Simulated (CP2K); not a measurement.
# PM6 run of AuH3O2 (SMILES [OH][Au-][OH2+])

Aim: a single-point energy of AuH3O2. 

Program for the calculation: CP2K 2026.2.

2 further runs of the same task are left out: 1 that didn't finish, 1 set aside as unsound or not needed.

**1. The structure to begin with**

The species is AuH3O2 (6 atoms), meant as a singlet with charge 0. SMILES: `[OH][Au-][OH2+]`. The coordinates come from a PBE0-D4/def2-TZVP relaxation. This is one conformer, not always the lowest.

Bond lengths: O1–Au2 1.937 Å, Au2–O3 2.127 Å, O1–H4 0.962 Å, O3–H5 0.963 Å, O3–H6 0.963 Å. Angles: O1–Au2–O3 177.2°, Au2–O1–H4 106.7°, Au2–O3–H5 110.8°, Au2–O3–H6 110.8°, H5–O3–H6 107.1°.

**2. A single-point energy at PM6**

The input, molecule.pdb:

```
HETATM    1 O    MOL A   1      -1.832  -1.437  -0.639  1.00  0.00           O
HETATM    2 Au   MOL A   1      -0.336  -0.320  -0.122  1.00  0.00          AU
HETATM    3 O    MOL A   1       1.245   0.988   0.437  1.00  0.00           O
HETATM    4 H    MOL A   1      -1.516  -2.346  -0.628  1.00  0.00           H
HETATM    5 H    MOL A   1       1.432   1.618  -0.267  1.00  0.00           H
HETATM    6 H    MOL A   1       1.006   1.498   1.218  1.00  0.00           H
END
```

The input, job.inp:

```
&FORCE_EVAL
  METHOD Quickstep
  &DFT
    &QS
      METHOD PM6
      EPS_DEFAULT 1.0E-10
      &SE
        &COULOMB
          CUTOFF [angstrom] 50
          RC_RANGE [angstrom] 0
        &END COULOMB
        &EXCHANGE
          CUTOFF [angstrom] 50
          RC_RANGE [angstrom] 0
        &END EXCHANGE
      &END SE
    &END QS
    &POISSON
      PERIODIC NONE
      POISSON_SOLVER ANALYTIC
    &END POISSON
    &SCF
      SCF_GUESS ATOMIC
      EPS_SCF 1.0E-07
      MAX_SCF 150
      ADDED_MOS 8
      &DIAGONALIZATION
        ALGORITHM STANDARD
      &END DIAGONALIZATION
      &MIXING
        METHOD DIRECT_P_MIXING
        ALPHA 0.4
      &END MIXING
      &SMEAR ON
        METHOD FERMI_DIRAC
        ELECTRONIC_TEMPERATURE [K] 300
      &END SMEAR
    &END SCF
    &PRINT
      &MOMENTS
        PERIODIC F
        REFERENCE COM
        MAX_MOMENT 1
      &END MOMENTS
      &MO ON
        ENERGIES T
        OCCUPATION_NUMBERS T
        NDIGITS 6
        &EACH
          QS_SCF 0
        &END EACH
        ADD_LAST NUMERIC
      &END MO
      &HIRSHFELD OFF
      &END HIRSHFELD
    &END PRINT
  &END DFT
  # structure
  &SUBSYS
    &CELL
      ABC 13.3 14 11.9
      PERIODIC NONE
    &END CELL
    &TOPOLOGY
      COORD_FILE_NAME molecule.pdb
      COORD_FILE_FORMAT PDB
      CONN_FILE_FORMAT OFF
      &CENTER_COORDINATES
      &END CENTER_COORDINATES
    &END TOPOLOGY
  &END SUBSYS
&END FORCE_EVAL

&GLOBAL
  PROJECT job
  RUN_TYPE ENERGY
  PRINT_LEVEL MEDIUM
&END GLOBAL
```

Started as:

```
OMP_NUM_THREADS=1 cp2k.psmp job.inp > job.out
```

Output:

```text
CP2K| version string:                                       CP2K version 2026.2
 CP2K| Input file name                                                   job.inp

 GLOBAL| Basis set file name                                           BASIS_SET
 GLOBAL| Potential file name                                           POTENTIAL
 GLOBAL| Coordinate file name                                       molecule.pdb
 GLOBAL| Method name                                                        CP2K
 GLOBAL| Project name                                                        job
 GLOBAL| Run type                                                         ENERGY
 GLOBAL| FFT library                                                       FFTW3
 GLOBAL| Diagonalization library                                       ScaLAPACK
 GLOBAL| Global print level                                               MEDIUM
 GLOBAL| Total number of message passing processes                             1
 GLOBAL| Number of threads for this process                                    1
 GLOBAL| CPU model name                                                  UNKNOWN

 CELL| Volume [angstrom^3]:                                          2215.780000
 CELL| Vector a [angstrom]:      13.300     0.000     0.000   |a| =    13.300000
 CELL| Vector b [angstrom]:       0.000    14.000     0.000   |b| =    14.000000
 CELL| Vector c [angstrom]:       0.000     0.000    11.900   |c| =    11.900000
 CELL| Angle (b,c), alpha [degree]:                                    90.000000
 CELL| Angle (a,c), beta  [degree]:                                    90.000000
 CELL| Angle (a,b), gamma [degree]:                                    90.000000
 CELL| Numerically orthorhombic:                                             YES
 CELL| Periodicity                                                          NONE

                                   2008 - 2015

 SEMIEMPIRICAL|                             Coulomb Integral cutoff/taper values
 SEMIEMPIRICAL| Cutoff [a.u.]                                             94.486
 SEMIEMPIRICAL| Taper  [a.u.]                                             94.486
 SEMIEMPIRICAL| Range  [a.u.]                                              0.000

 SEMIEMPIRICAL|                            Exchange Integral cutoff/taper values
 SEMIEMPIRICAL| Cutoff [a.u.]                                             94.486
 SEMIEMPIRICAL| Taper  [a.u.]                                             94.486
 SEMIEMPIRICAL| Range  [a.u.]                                              0.000

 *** WARNING in qs_environment.F:2210 :: More added MOs requested than     ***
 *** available. The full set of unoccupied MOs will be used. Use           ***
 *** 'ADDED_MOS -1' to always use all available MOs and to get rid of this ***
 *** warning.                                                              ***

 ATOMIC KIND INFORMATION

  1. Atomic kind: O                                     Number of atoms:       2

     Orbital Basis Set                                             Oxygen_STO-6G

       Number of orbital shell sets:                                           2
       Number of orbital shells:                                               2
       Number of primitive Cartesian functions:                               12
       Number of Cartesian basis functions:                                    4
       Number of spherical basis functions:                                    4
       Norm type:                                                              2

     AE Potential information for                                         Oxygen
       Gaussian exponent of the core charge distribution:               3.753049
       Electronic configuration (s p d ...):                       2   4   0   0

  2. Atomic kind: AU                                    Number of atoms:       1

     Orbital Basis Set                                               Gold_STO-6G

       Number of orbital shell sets:                                           3
       Number of orbital shells:                                               3
       Number of primitive Cartesian functions:                               18
       Number of Cartesian basis functions:                                   10
       Number of spherical basis functions:                                    9
       Norm type:                                                              2

     AE Potential information for                                           Gold
       Gaussian exponent of the core charge distribution:               1.113834
       Electronic configuration (s p d ...):                       1   0  10   0

  3. Atomic kind: H                                     Number of atoms:       3

     Orbital Basis Set                                           Hydrogen_STO-6G

       Number of orbital shell sets:                                           1
       Number of orbital shells:                                               1
       Number of primitive Cartesian functions:                                6
       Number of Cartesian basis functions:                                    1
       Number of spherical basis functions:                                    1
       Norm type:                                                              2

     AE Potential information for                                       Hydrogen
       Gaussian exponent of the core charge distribution:              12.500000
       Electronic configuration (s p d ...):                       1   0   0   0

 MOLECULE KIND INFORMATION

 All atoms are their own molecule, skipping detailed information

[... 68 lines left out ...]
  Step     Update method      Time    Convergence         Total energy    Change
[... 57 lines left out ...]
    57 DIIS/Diag.  0.99E-07    0.0     0.00000011       -42.8997651779 -4.97E-14
    58 DIIS/Diag.  0.92E-07    0.0     0.00000011       -42.8997651779 -7.11E-15
    59 DIIS/Diag.  0.86E-07    0.0     0.00000010       -42.8997651779 -4.26E-14

  *** SCF run converged in    59 steps ***

  Core-core repulsion energy [eV]:                           1326.47382622448526
  Core Hamiltonian energy [eV]:                             -2033.85849138256481
  Two-electron integral energy [eV]:                         -919.95462490792636
  Electronic energy [eV]:                                   -2493.83580383652816
  Electronic entropic energy:                                  -0.00000000000000
  Fermi energy:                                                -0.11873741267573

  Total energy [eV]:                                        -1167.36197761204266

  Atomic reference energy [eV]:                              1168.77974742756578
  Heat of formation [kcal/mol]:                                32.69455123587331

 MO| EIGENVALUES AND OCCUPATION NUMBERS
 MO|
 MO|  Index      Eigenvalue [a.u.]        Eigenvalue [eV]             Occupation
 MO|      1              -1.233589             -33.567655               2.000000
 MO|      2              -1.015364             -27.629450               2.000000
 MO|      3              -0.794761             -21.626540               2.000000
[... 16 lines of this table left out ...]
 MO|     20               1.551068              42.206699               0.000000
 MO| Sum:                                                              26.000000
 MO| E(Fermi):           -0.118737 a.u.         -3.231009 eV
 MO| Band gap:            0.270996 a.u.          7.374180 eV

 POPULATION ANALYSIS

  # Atom   Element   Kind        Atomic population                    Net charge
       1      O         1                 6.845387                     -0.845387
       3      O         1                 6.602466                     -0.602466
       2      AU        2                10.562534                      0.437466
       4      H         3                 0.693059                      0.306941
       5      H         3                 0.648270                      0.351730
       6      H         3                 0.648285                      0.351715
 # Total charge                          26.000000                      0.000000

 SE_DIPOLE| Dipole type                                             non-periodic
 SE_DIPOLE| Moment [a.u.]          -2.06982637      -1.69714004      -0.72372537
 SE_DIPOLE| Moment [Debye]         -5.26097337      -4.31369928      -1.83952623
 SE_DIPOLE| Derivative [a.u.]       0.00000000       0.00000000       0.00000000

 ENERGY| Total FORCE_EVAL ( QS ) energy [hartree]            -42.899765177902893

 MEMORY| Estimated peak process memory [MiB]                                 138

 -------------------------------------------------------------------------------
 ----                             MULTIGRID INFO                            ----
 -------------------------------------------------------------------------------
 total grid count     :          1332              cutoff [a.u.]            1.00

 -------------------------------------------------------------------------------
 -                                                                             -
 -                                T I M I N G                                  -
 -                                                                             -
 -------------------------------------------------------------------------------
 SUBROUTINE                       CALLS  ASD         SELF TIME        TOTAL TIME
                                MAXIMUM       AVERAGE  MAXIMUM  AVERAGE  MAXIMUM
 CP2K                                 1  1.0    0.004    0.004    0.137    0.137
 qs_energies                          1  2.0    0.000    0.000    0.124    0.124
 scf_env_do_scf                       1  3.0    0.000    0.000    0.121    0.121
 scf_env_do_scf_inner_loop           59  4.0    0.005    0.005    0.121    0.121
 qs_scf_new_mos                      59  5.0    0.001    0.001    0.084    0.084
 calculate_dm_sparse                 59  6.0    0.000    0.000    0.051    0.051
 cp_dbcsr_plus_fm_fm_t               59  7.0    0.001    0.001    0.050    0.050
 dbcsr_multiply_generic              59  8.0    0.003    0.003    0.038    0.038
 qs_ks_update_qs_env                 59  5.0    0.000    0.000    0.026    0.026
 rebuild_ks_matrix                   59  6.0    0.000    0.000    0.024    0.024
 build_se_fock_matrix                59  7.0    0.001    0.001    0.024    0.024
 make_m2s                           118  9.0    0.001    0.001    0.019    0.019
 build_fock_matrix_coulomb           59  8.0    0.003    0.003    0.017    0.017
 qs_diis_b_step                      58  6.0    0.001    0.001    0.012    0.012
 dbcsr_finalize                    1016 10.3    0.003    0.003    0.012    0.012
 -------------------------------------------------------------------------------

 -------------------------------------------------------------------------------
```

Wall time 0.55 s (1 thread of Arm Neoverse N1, shared host); peak memory 0.14 GiB.

**3. Outcome**

At PM6:

| quantity | value |
| --- | --- |
| total energy | -42.89977 Eh |
| dipole moment | 7.05 D |
| HOMO energy | -9.71 eV |
| LUMO energy | -2.34 eV |
| HOMO–LUMO gap | 7.37 eV |
| heat of formation | 32.7 kcal/mol |
